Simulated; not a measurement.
# TaCrS3: one candidate structure

Aim: relax TaCrS3 from this start, cubic perovskite type (Pm-3m, No. 221), and see where it ends.

Program: an electronic-structure code. Level of theory: DFT PBE, scalar-relativistic, plane waves, PAW. These are calculated values, not measurements.

### Step 1. Starting point

The structure is cubic, space group Pm-3m (No. 221). The conventional cell has a = 4.427 Å, b = 4.427 Å, c = 4.427 Å, α = 90.00°, β = 90.00°, γ = 90.00°. Around Ta (site symmetry m-3m) lie 12 S at 3.13 Å. Cr (site symmetry m-3m) has 6 S at 2.21 Å in its first shell of neighbours. Around S (site symmetry 4/mmm) lie 2 Cr at 2.21 Å and 4 Ta at 3.13 Å.

As a file:

```cif
data_structure
_symmetry_space_group_name_H-M 'Pm-3m'
_symmetry_Int_Tables_number 221
_cell_length_a 4.4271
_cell_length_b 4.4271
_cell_length_c 4.4271
_cell_angle_alpha 90.000
_cell_angle_beta 90.000
_cell_angle_gamma 90.000
_cell_volume 86.77
loop_
_atom_site_label
_atom_site_type_symbol
_atom_site_symmetry_multiplicity
_atom_site_Wyckoff_symbol
_atom_site_fract_x
_atom_site_fract_y
_atom_site_fract_z
_atom_site_occupancy
Ta1 Ta 1 a 0.00000 0.00000 0.00000 1
Cr1 Cr 1 b 0.50000 0.50000 0.50000 1
S1 S 3 c 0.00000 0.50000 0.50000 1
```

### Step 2. Probe: one point at the start

File input.yaml:

```yaml
crystal:
  lattice:
    - [4.4270897279, 0.0, 0.0]
    - [0.0, 4.4270897279, 0.0]
    - [0.0, 0.0, 4.4270897279]
  atoms:
    - { symbol: Ta, position: [0.0, 0.0, 0.0] }
    - { symbol: Cr, position: [0.5, 0.5, 0.5], spin: 3.0 }
    - { symbol: S, position: [0.0, 0.5, 0.5] }
    - { symbol: S, position: [0.5, 0.0, 0.5] }
    - { symbol: S, position: [0.5, 0.5, 0.0] }
basis:
  ecutwfc: 420
kpoints:
  mp_grid: { grid: [4, 4, 4] }
hamiltonian:
  xc: pbe
scf:
  occupations: { method: gaussian, width: 0.1 }
  lower_state_search: "off"
output:
  forces: true
  stress: true
  eigenvalues: true
  populations: true
magnetization:
  spin_polarized: true
```

Run with:

```
$ dft run input.yaml --threads 1 --pin off --max-ram 2560MiB --backend cpu --events-out ev --progress --plain --runs-dir out
```

What it wrote, cut to the lines that bear on the results:

```text
[...]
SCF converged after 42 iterations
Magnetization: 4.5003 μB (24.7501 up, 20.2499 down)
Absolute magnetization: 5.0893 μB (∫|ρ↑−ρ↓|, with the PAW one-centre terms)
Spin contamination: 0.1247 ħ² per cell (⟨S²⟩ above its minimum at these occupations)
Per-site moments (μB) at R_I (Å): [(1.694985295906073, 1.2913003816017516), (2.1793187939531813, 0.913087256379375), (-0.07807233740398256, 0.913087256379375), (-0.07807233740398313, 0.913087256379375), (-0.07807233740398264, 0.913087256379375)]
Free energy (F): -16014.149283 eV
[...]
E sigma→0 (E₀):  -16014.145383 eV
Entropy (-TS):   -0.007800 eV (-1.560 meV/atom)
Fermi energy:    11.805283 eV
[...]
  atom   2  Cr     0.00000000     0.00000000     0.00000000
  atom   3  S      0.00000000     0.00000000     0.00000000
  atom   4  S     -0.00000000    -0.00000000     0.00000000
  atom   5  S     -0.00000000    -0.00000000    -0.00000000
[...]
--- Stress (GPa, compression-positive) ---
        3.669310       0.000000       0.000000
       -0.000000       3.669310       0.000000
        0.000000       0.000000       3.669310
  P = ⅓ Tr σ = 3.6693 GPa (36.693 kbar)
--- Band table (eV; the first three rows and the last of 20) ---
[...]
--- Löwdin populations: 5 sites ---
  site symbol       q [e]    m [muB]
     0     Ta     12.2625     2.3091
     1     Cr     13.6112     2.4863
     2      S      6.2786    -0.1245
     3      S      6.2786    -0.1245
     4      S      6.2786    -0.1245
  spilling = 0.006454 (of n_electrons = 45.000000)
```

Run time: 32 s. Hardware: 1 thread of Arm Neoverse V2, shared host; peak memory 0.43 GiB.

Per atom:

| atom | moment in the atom's sphere (μB) | Löwdin electrons |
| --- | --- | --- |
| Ta1 | 1.69 | 12.26 |
| Cr2 | 2.18 | 13.61 |
| S3 | -0.08 | 6.28 |
| S4 | -0.08 | 6.28 |
| S5 | -0.08 | 6.28 |

The Löwdin counts miss 0.29 of the 45 electrons, which the atomic orbitals do not span, so they are no charges.

Read-out: pressure 3.7 GPa, largest force 0.00 eV/Å, gap on this mesh none (metal). By this gap the next run takes a mesh of 8×8×8.

### Step 3. Relaxing cell and atoms

File input.yaml:

```yaml
crystal:
  lattice:
    - [4.4270897279, 0.0, 0.0]
    - [0.0, 4.4270897279, 0.0]
    - [0.0, 0.0, 4.4270897279]
  atoms:
    - { symbol: Ta, position: [0.0, 0.0, 0.0], spin: 1.86 }
    - { symbol: Cr, position: [0.5, 0.5, 0.5], spin: 2.4 }
    - { symbol: S, position: [0.0, 0.5, 0.5] }
    - { symbol: S, position: [0.5, 0.0, 0.5] }
    - { symbol: S, position: [0.5, 0.5, 0.0] }
basis:
  ecutwfc: 420
kpoints:
  mp_grid: { grid: [8, 8, 8] }
hamiltonian:
  xc: pbe
scf:
  occupations: { method: gaussian, width: 0.1 }
output:
  forces: true
  stress: true
  eigenvalues: true
  populations: true
  write_density: true
  write_potential: true
  elf: true
  volumetric_format: npy
magnetization:
  spin_polarized: true
relax:
  adjacent_minimum: "off"
  f_tol: 0.01
  max_steps: 80
  cell: { stress_tol: 0.05 }
```

Run with:

```
$ dft run input.yaml --threads 1 --pin off --max-ram 2560MiB --backend cpu --events-out ev --progress --plain --runs-dir out
```

What it wrote:

```text
Warning: RAYON_NUM_THREADS=1 ignored (pool sized by the plan → 1); use --threads N
Engine: dft, aarch64-unknown-linux-gnu
Pseudopotentials: kind: paw
Pseudopotential: Ta, paw, valence charge 13, recommended cutoff 420 eV (normal), Ta.paw
Pseudopotential: Cr, paw, valence charge 14, recommended cutoff 420 eV (normal), Cr.paw
Pseudopotential: S, paw, valence charge 6, recommended cutoff 420 eV (normal), S.paw
Functional definition: PBE
  parameter kappa = 0.804
  parameter beta = 0.06672455060314922
  exchange = pbe_x(kappa = kappa, mu = beta*pi^2/3)
  correlation = pbe_c(beta = beta)
Crystal: 5 atoms, lattice volume = 86.767 Å³
Basis set: ecut = 420 eV, 1743 PW (Γ), exchange–correlation on 60×60×60 points (8 copies of the dense FFT grid, shifted against one another)
Bands: 30, of which v1, the nominal top of the filled ones, is band 23 counted from 1 (22 counted from 0)
Symmetry: 48 space group operations
Space group: Pm-3m (ITA 221), of the structure as read, at distance tolerance 4.4e-5 Å
Magnetic group: BNS 221.92 (UNI 1594), of the structure as read, at distance tolerance 4.4e-5 Å
k-points: 35 of 512
Non-local potential: Ta, projectors of the file, l = 0: 3, l = 1: 2, l = 2: 2, l = 3: 1
Non-local potential: Cr, projectors of the file, l = 0: 3, l = 1: 2, l = 2: 3, l = 3: 1
Non-local potential: S, projectors of the file, l = 0: 2, l = 1: 2, l = 2: 2
PAW form: soft (Blöchl's): semilocal exchange-correlation on the pseudo side does not see the compensation charge
PAW one-centre angular grid: Ta, 590 points (default); XC on 64 Gauss nodes
PAW one-centre angular grid: Cr, 590 points (default); XC on 64 Gauss nodes
PAW one-centre angular grid: S, 110 points (default); XC on 64 Gauss nodes
Initial density: superposition of atomic densities (chi_scale 0.1, normalization cell, long waves kept (reshape's long-wave potential 0.00 eV rms))
Starting moments: Σ|m| = 4.26 μB on 2 of 5 sites
Initial wavefunctions: pseudopotential atomic-orbital guess
Functional: x = pbe(κ = 0.804, μ = 0.2195149727645171), c = pbe(β = 0.06672455060314922)
SCF iter   1: F=—  HF=-16015.020664 eV  |F-HF|=—  |Δ(HF+E_count)|=         —  Δρ=2.88e-2 (↑2.88e-2 ↓2.74e-2)  dr2=2.02e0  dr2_m=7.98e-2  M=3.945 μB ∫|m|=4.204 μB  β_m=0.30  ethr=3.10e-3  ⟨swp⟩=6.1  Hψ=18269  notcnv=0  defer=10
Mixer restart at iter 1: flushing history
automatic band count: the SCF goes on with 35 bands, as 30 were too few: the levels above may hold too much charge
preconditioner: auto → Kerker (q_TF=auto, 2.445 Å⁻¹)  [metal: Δε(μ)=0.009 eV  Ē_g=9.048 eV  σ=0.100 eV  W_gap=0.05  n_scr=18 (ndim 8)  ℏωp=21.5 eV  f_vac=0.000  D(μ)=4.43/eV (n_scr^D=32)]
spin=Collinear: Kerker preconditioning applied to the charge; magnetization (m = ρ↑ − ρ↓) channel mixes plain (no charge-response kernel on spin).
SCF iter   2: F=—  HF=-16014.261606 eV  |F-HF|=—  |Δ(HF+E_count)|=   7.59e-1  Δρ=1.69e-2 (↑1.45e-2 ↓1.69e-2)  dr2=3.91e-1  dr2_m=6.51e-2  M=4.008 μB ∫|m|=4.311 μB  β_m=0.41  ethr=3.10e-3  ⟨swp⟩=2.1  Hψ=3802  notcnv=0  defer=259
SCF iter   3: F=—  HF=-16014.061016 eV  |F-HF|=—  |Δ(HF+E_count)|=   2.01e-1  Δρ=1.03e-2 (↑1.03e-2 ↓8.29e-3)  dr2=1.22e-1  dr2_m=3.74e-2  M=4.072 μB ∫|m|=4.429 μB  β_m=0.70  ethr=8.68e-4  ⟨swp⟩=2.0  Hψ=3161  notcnv=0  defer=291
SCF iter   4: F=—  HF=-16014.104296 eV  |F-HF|=—  |Δ(HF+E_count)|=         —  Δρ=7.98e-3 (↑7.98e-3 ↓4.60e-3)  dr2=3.09e-2  dr2_m=3.00e-2  M=4.296 μB ∫|m|=4.774 μB  β_m=0.70  ethr=2.71e-4  ⟨swp⟩=2.8  Hψ=4632  notcnv=0  defer=300
Mixer restart at iter 4: flushing history
SCF iter   5: F=—  HF=-16014.097515 eV  |F-HF|=—  |Δ(HF+E_count)|=   6.78e-3  Δρ=2.51e-3 (↑2.18e-3 ↓2.51e-3)  dr2=8.62e-3  dr2_m=1.75e-3  M=4.323 μB ∫|m|=4.827 μB  β_m=0.71  ethr=6.87e-5  ⟨swp⟩=2.0  Hψ=4504  notcnv=0  defer=299
SCF iter   6: F=—  HF=-16014.101600 eV  |F-HF|=—  |Δ(HF+E_count)|=   4.09e-3  Δρ=2.52e-3 (↑2.52e-3 ↓1.32e-3)  dr2=2.33e-3  dr2_m=2.72e-3  M=4.367 μB ∫|m|=4.893 μB  β_m=0.76  ethr=1.92e-5  ⟨swp⟩=2.0  Hψ=4576  notcnv=0  defer=298
SCF iter   7: F=—  HF=-16014.101582 eV  |F-HF|=—  |Δ(HF+E_count)|=   1.76e-5  Δρ=8.74e-4 (↑8.74e-4 ↓2.95e-4)  dr2=1.77e-3  dr2_m=1.16e-4  M=4.393 μB ∫|m|=4.942 μB  β_m=0.88  ethr=5.18e-6  ⟨swp⟩=2.0  Hψ=3888  notcnv=0  defer=299
SCF iter   8: F=—  HF=-16014.101490 eV  |F-HF|=—  |Δ(HF+E_count)|=   9.23e-5  Δρ=5.78e-4 (↑5.78e-4 ↓1.48e-4)  dr2=6.75e-4  dr2_m=4.11e-5  M=4.402 μB ∫|m|=4.955 μB  β_m=0.94  ethr=3.93e-6  ⟨swp⟩=2.0  Hψ=3226  notcnv=0  defer=299
SCF iter   9: F=—  HF=-16014.101590 eV  |F-HF|=—  |Δ(HF+E_count)|=   9.94e-5  Δρ=4.59e-4 (↑4.59e-4 ↓9.75e-5)  dr2=4.68e-4  dr2_m=2.66e-5  M=4.401 μB ∫|m|=4.954 μB  β_m=0.97  ethr=1.50e-6  ⟨swp⟩=1.0  Hψ=2549  notcnv=0  defer=297
SCF iter  10: F=—  HF=-16014.101573 eV  |F-HF|=—  |Δ(HF+E_count)|=   1.65e-5  Δρ=1.32e-4 (↑1.32e-4 ↓3.39e-5)  dr2=3.91e-5  dr2_m=1.94e-6  M=4.401 μB ∫|m|=4.954 μB  β_m=0.99  ethr=1.04e-6  ⟨swp⟩=1.3  Hψ=2489  notcnv=0  defer=297
SCF iter  11: F=—  HF=-16014.101550 eV  |F-HF|=—  |Δ(HF+E_count)|=   2.36e-5  Δρ=3.50e-5 (↑3.50e-5 ↓1.52e-5)  dr2=2.53e-6  dr2_m=1.07e-7  M=4.401 μB ∫|m|=4.955 μB  β_m=0.99  ethr=8.70e-8  ⟨swp⟩=2.1  Hψ=3341  notcnv=0  defer=297
SCF iter  12: F=—  HF=-16014.101549 eV  |F-HF|=—  |Δ(HF+E_count)|=   5.29e-8  Δρ=2.19e-5 (↑2.19e-5 ↓5.88e-6)  dr2=6.74e-7  dr2_m=6.78e-8  M=4.400 μB ∫|m|=4.955 μB  β_m=0.90  ethr=5.63e-9  ⟨swp⟩=2.1  Hψ=3395  notcnv=0  defer=297
SCF iter  13: F=—  HF=-16014.101549 eV  |F-HF|=—  |Δ(HF+E_count)|=   3.00e-8  Δρ=9.02e-6 (↑9.02e-6 ↓2.70e-6)  dr2=1.30e-7  dr2_m=9.64e-9  M=4.401 μB ∫|m|=4.955 μB  β_m=0.95  ethr=1.50e-9  ⟨swp⟩=1.5  Hψ=2508  notcnv=0  defer=297
SCF iter  14: F=—  HF=-16014.101549 eV  |F-HF|=—  |Δ(HF+E_count)|=   4.67e-9  Δρ=1.28e-6 (↑1.28e-6 ↓5.39e-7)  dr2=2.85e-9  dr2_m=2.03e-10  M=4.401 μB ∫|m|=4.955 μB  β_m=0.98  ethr=2.89e-10  ⟨swp⟩=1.7  Hψ=2664  notcnv=0  defer=297
SCF iter  15: F=-16014.101549 eV  HF=-16014.101549 eV  |F-HF|=2.73e-11  |Δ(HF+E_count)|=  5.82e-11  Δρ=1.68e-7 (↑1.68e-7 ↓1.06e-7)  dr2=5.73e-11  dr2_m=4.67e-12  M=4.401 μB ∫|m|=4.955 μB  ethr=6.34e-12  ⟨swp⟩=9.6  Hψ=14384  notcnv=0
SCF 1 converged in 15 iterations: F = -16014.101549 eV  dr2 = 5.73e-11
relax step   1: F+E_penalty+E_count = -16014.10154943 eV  Δ(F+E_penalty+E_count) = +0.000e0 eV  max|allowed force component| = 1.264e-28 eV/Å  Δτ_max = 0.0000 Å  P = +3.309 GPa  Ω = 86.767 Å³  (15 SCF iters, dr2 threshold 1.00e-7 eV, accepted)
[... 16 lines left out ...]
relax step   2: F+E_penalty+E_count = -16014.13030360 eV  Δ(F+E_penalty+E_count) = -2.875e-2 eV  max|allowed force component| = 1.599e-29 eV/Å  Δτ_max = 0.0000 Å  P = +1.079 GPa  Ω = 88.923 Å³  energy of the carried Pulay correction = -4.385e-4 eV  (8 SCF iters, dr2 threshold 5.00e-7 eV, accepted)
[... 12 lines left out ...]
relax step   3: F+E_penalty+E_count = -16014.13398793 eV  Δ(F+E_penalty+E_count) = -3.684e-3 eV  max|allowed force component| = 2.367e-29 eV/Å  Δτ_max = 0.0000 Å  P = +0.091 GPa  Ω = 90.005 Å³  energy of the carried Pulay correction = -6.545e-4 eV  (7 SCF iters, dr2 threshold 5.00e-7 eV, accepted)
[... 11 lines left out ...]
relax step   4: F+E_penalty+E_count = -16014.13399845 eV  Δ(F+E_penalty+E_count) = -1.052e-5 eV  max|allowed force component| = 3.839e-29 eV/Å  Δτ_max = 0.0000 Å  P = +0.005 GPa  Ω = 90.106 Å³  energy of the carried Pulay correction = -6.745e-4 eV  (7 SCF iters, dr2 threshold 2.07e-8 eV, accepted)
[... 11 lines left out ...]
relax step   5: F+E_penalty+E_count = -16014.13474235 eV  Δ(F+E_penalty+E_count) = -7.439e-4 eV  max|allowed force component| = 1.062e-28 eV/Å  Δτ_max = 0.0000 Å  P = +0.014 GPa  Ω = 90.106 Å³  stress off target by 1.38e-2 GPa  SCF on the basis re-selected at this cell (its energy is not comparable with the rows above)  (8 SCF iters)
basis re-selected at this cell: Δ(F+E_penalty+E_count) = -7.439e-4 eV, ΔP = +0.009 GPa vs the last step (what re-selecting the basis moved, of the pressure what is left beyond the Pulay correction that the steps carried, after the strain that the cell walked since its last selection, with what the two solves' SCF thresholds leave and, on support functions, any second-order correction that the steps lacked; it is no measure of the basis error at this ecutwfc). This SCF's stress stands 1.38e-2 GPa from its target on what of the cell is left free (relax.cell.stress_tol is 5.00e-2 GPa) and its largest allowed force component is 1.06e-28 eV/Å (relax.f_tol is 1.00e-2 eV/Å): within both
SCF converged after 8 iterations
Magnetization: 4.6476 μB (24.8238 up, 20.1762 down)
Absolute magnetization: 5.2895 μB (∫|ρ↑−ρ↓|, with the PAW one-centre terms)
Spin contamination: 0.1483 ħ² per cell (⟨S²⟩ above its minimum at these occupations)
Per-site moments (μB) at R_I (Å): [(1.7640378571132482, 1.3076541523001504), (2.25111724595688, 0.9246511185381827), (-0.08753012346926474, 0.9246511185381827), (-0.08753012346926443, 0.9246511185381827), (-0.08753012346926471, 0.9246511185381827)]
Free energy (F): -16014.134742 eV
Harris-Foulkes:  -16014.134742 eV  (|F-HF|=1.82e-12)
Internal energy: -16014.116807 eV  (E = F + TS)
E sigma→0 (E₀):  -16014.125775 eV
Entropy (-TS):   -0.017935 eV (-3.587 meV/atom)
Fermi energy:    11.164955 eV
--- Per-component energies (eV) ---
  E_band       = -410.660113
  E_kinetic    = 1027.761221
  E_local      = -3071.654936  (includes V_loc(G=0)·N_el)
  E_nonlocal   = 180.875289
  E_hartree    = 1231.151788
  E_xc         = -646.904227
  E_vxc        = -641.316085  (∫ρ·V_xc dr)
  E_paw        = -11393.735503  (= ΣΔE_a)
  E_vpaw       = -368.629660  (= ΣTr[D̂ρ^β])
  E_aug_tail   = 0.000539  (compensation charges beyond the density's cutoff)
  E_ewald      = -3341.610978
  E_smearing   = -0.017935  (= −TS)
  E_closure    = 0.000000  (closes the sum)
  Σ components = -16014.134742   (vs F -16014.134742, Δ=0.00e0)
--- Forces (eV/Å), atoms counted from 1 ---
  atom   1  Ta     0.00000000    -0.00000000     0.00000000
  atom   2  Cr    -0.00000000    -0.00000000    -0.00000000
  atom   3  S     -0.00000000     0.00000000     0.00000000
  atom   4  S     -0.00000000     0.00000000    -0.00000000
  atom   5  S     -0.00000000    -0.00000000     0.00000000
  max |Σ_I F_I| component: 1.42e-28 eV/Å
--- Stress (GPa, compression-positive) ---
        0.013848       0.000000       0.000000
        0.000000       0.013848      -0.000000
        0.000000      -0.000000       0.013848
  P = ⅓ Tr σ = 0.0138 GPa (0.138 kbar)
--- Band table (eV; the first three rows and the last of 70) ---
  k-point 0 ↑: bands = ["-61.8368", "-58.6774", "-33.2421", "-33.2421", "-33.2421", "-25.1922", "-25.1922", "-25.1922", "-3.9651", "-1.4565", "-1.4565", "5.5706", "5.5706", "5.5706", "8.6372", "8.6372", "8.6372", "9.1291", "9.1291", "9.1291", "9.6691", "9.6691", "9.8439", "10.1909", "10.1909", "10.1909", "10.7046", "10.7046", "10.7046", "11.1199", "11.1199", "16.9894", "19.0531", "19.0531", "19.7621"]
[... 3 lines left out ...]
--- Relaxed structure (4 steps of the walk, 4 accepted, 1 SCFs on fresh bases) ---
  F+E_penalty+E_count = -16014.13474235 eV   max|allowed force component| = 1.062e-28 eV/Å   (the final SCF, on the basis selected at the relaxed cell)
  cell:  # Å, volume = 90.1056 Å³
    - [4.483156938366947, 1.6530898689323772e-33, 0.0]
    - [1.6530898689323772e-33, 4.483156938366947, -5.135813185032629e-34]
    - [2.5679065925163143e-34, -5.135813185032629e-34, 4.483156938366947]
  atoms:
    - { symbol: Ta, position: [2.9292219243912426e-34, -7.830593263222317e-35, -1.4501098635604187e-35] }
    - { symbol: Cr, position: [0.49999999999999994, 0.49999999999999994, 0.49999999999999994] }
    - { symbol: S, position: [-1.2760966799301218e-34, 0.49999999999999994, 0.49999999999999994] }
    - { symbol: S, position: [0.49999999999999994, -2.0301538089796514e-35, 0.49999999999999994] }
    - { symbol: S, position: [0.49999999999999994, 0.49999999999999994, 2.900219727120426e-35] }
--- Löwdin populations: 5 sites ---
  site symbol       q [e]    m [muB]
     0     Ta     12.2616     2.4087
     1     Cr     13.5525     2.5612
     2      S      6.3006    -0.1373
     3      S      6.3006    -0.1373
     4      S      6.3006    -0.1373
  spilling = 0.006314 (of n_electrons = 45.000000)
```

Run time: 74 s. Hardware: 1 thread of Arm Neoverse V2, shared host; peak memory 0.49 GiB.

The steps of the relaxation:

| step | E - E(step 1) (eV/cell) | largest force component (eV/Å) | pressure (GPa) | volume (Å³) |
| --- | --- | --- | --- | --- |
| 1 | 0.0000 | 0.0000 | 3.31 | 86.77 |
| 2 | -0.0288 | 0.0000 | 1.08 | 88.92 |
| 3 | -0.0324 | 0.0000 | 0.09 | 90.00 |
| 4 | -0.0324 | 0.0000 | 0.00 | 90.11 |
| 5 | -0.0332 | 0.0000 | 0.01 | 90.11 |

Step 1 is the start. Step 5 repeats the geometry before it on a plane-wave basis chosen anew for that cell, so its energy need not be comparable with the rows above.

|  | before | after | change |
| --- | --- | --- | --- |
| a (Å) | 4.427 | 4.483 | +1.3 % |
| b (Å) | 4.427 | 4.483 | +1.3 % |
| c (Å) | 4.427 | 4.483 | +1.3 % |
| volume (Å³/atom) | 17.35 | 18.02 | +3.8 % |
| shortest distance (Å) | 2.214 | 2.242 | +1.3 % |
| space group (0.01 Å) | Pm-3m | Pm-3m | same |

Forces and stress were held to the start's 48 operations: a distortion of lower symmetry was not tested.

Site by site:

```csv
atom,moment in the atom's sphere (μB),Löwdin electrons
Ta1,1.76,12.26
Cr2,2.25,13.55
S3,-0.09,6.30
S4,-0.09,6.30
S5,-0.09,6.30
```

The Löwdin counts miss 0.28 of the 45 electrons, which the atomic orbitals do not span, so they are no charges.

Density in a lattice plane of the grid's cell (edges 4.48 and 4.48 Å, at 0.500 of the third edge), which holds Cr and S.

Ten even steps from ' ' (0.05 e/Å³) to '@' (19.69 e/Å³):
```
                                                
                                                
                                                
                                                
                                                
                                                
                        ..                      
                    ::------::                  
                  ..==**##**==..                
                  ::++%%@@%%++::                
                  ..==**##**==..                
                    ::------::                  
                        ..                      
                                                
                                                
                                                
                                                
                                                
                                                
                                                
```
Columns run along the first of these edges and rows up along the second, over one cell in 24 and 20 even steps from the bottom left corner. Atoms in the plane (fractional): Cr at (0.50, 0.50), S at (1.00, 0.50), S at (0.50, 0.00).

ELF in the same plane.

Ten even steps from '0' (0.01) to '9' (0.93):
```
000124788752125788742100
000013578876667887531000
211112367899899876321111
443211245788888754211234
776432123444444432123467
888764211111111111246788
888886311233433211368888
568887422467876422478886
125898422589998522489852
004898423689998632489840
125898422589998522489852
568887422467876422478886
888886311233433211368888
888764211111111111246788
776432123444444432123467
443211245788888754211234
211112367899899876321111
000013578876667887531000
000124788752125788742100
000125788730003788752100
```
Columns run along the first of these edges and rows up along the second, over one cell in 24 and 20 even steps from the bottom left corner. Atoms in the plane (fractional): Cr at (0.50, 0.50), S at (1.00, 0.50), S at (0.50, 0.00).

Both are smooth fields of the valence electrons: close to the nuclei they are not physical.

Spin density (up less down) in a lattice plane of the grid's cell (edges 4.48 and 4.48 Å, at 0.500 of the third edge), which holds Cr and S.

Ten even steps from '0' (-0.03 e/Å³) to '9' (3.41 e/Å³):
```
000000000000000000000000
000000000000000000000000
000000000000000000000000
000000000000000000000000
000000000000000000000000
000000000000000000000000
000000000000000000000000
000000000123332100000000
000000000146764100000000
000000000148984100000000
000000000146764100000000
000000000123332100000000
000000000000000000000000
000000000000000000000000
000000000000000000000000
000000000000000000000000
000000000000000000000000
000000000000000000000000
000000000000000000000000
000000000000000000000000
```
Columns run along the first of these edges and rows up along the second, over one cell in 24 and 20 even steps from the bottom left corner. Atoms in the plane (fractional): Cr at (0.50, 0.50), S at (1.00, 0.50), S at (0.50, 0.00).

The highest ELF values outside the cores: 0.86 in the shell around S, 0.8 Å from S.

[end of part 1 of 3]
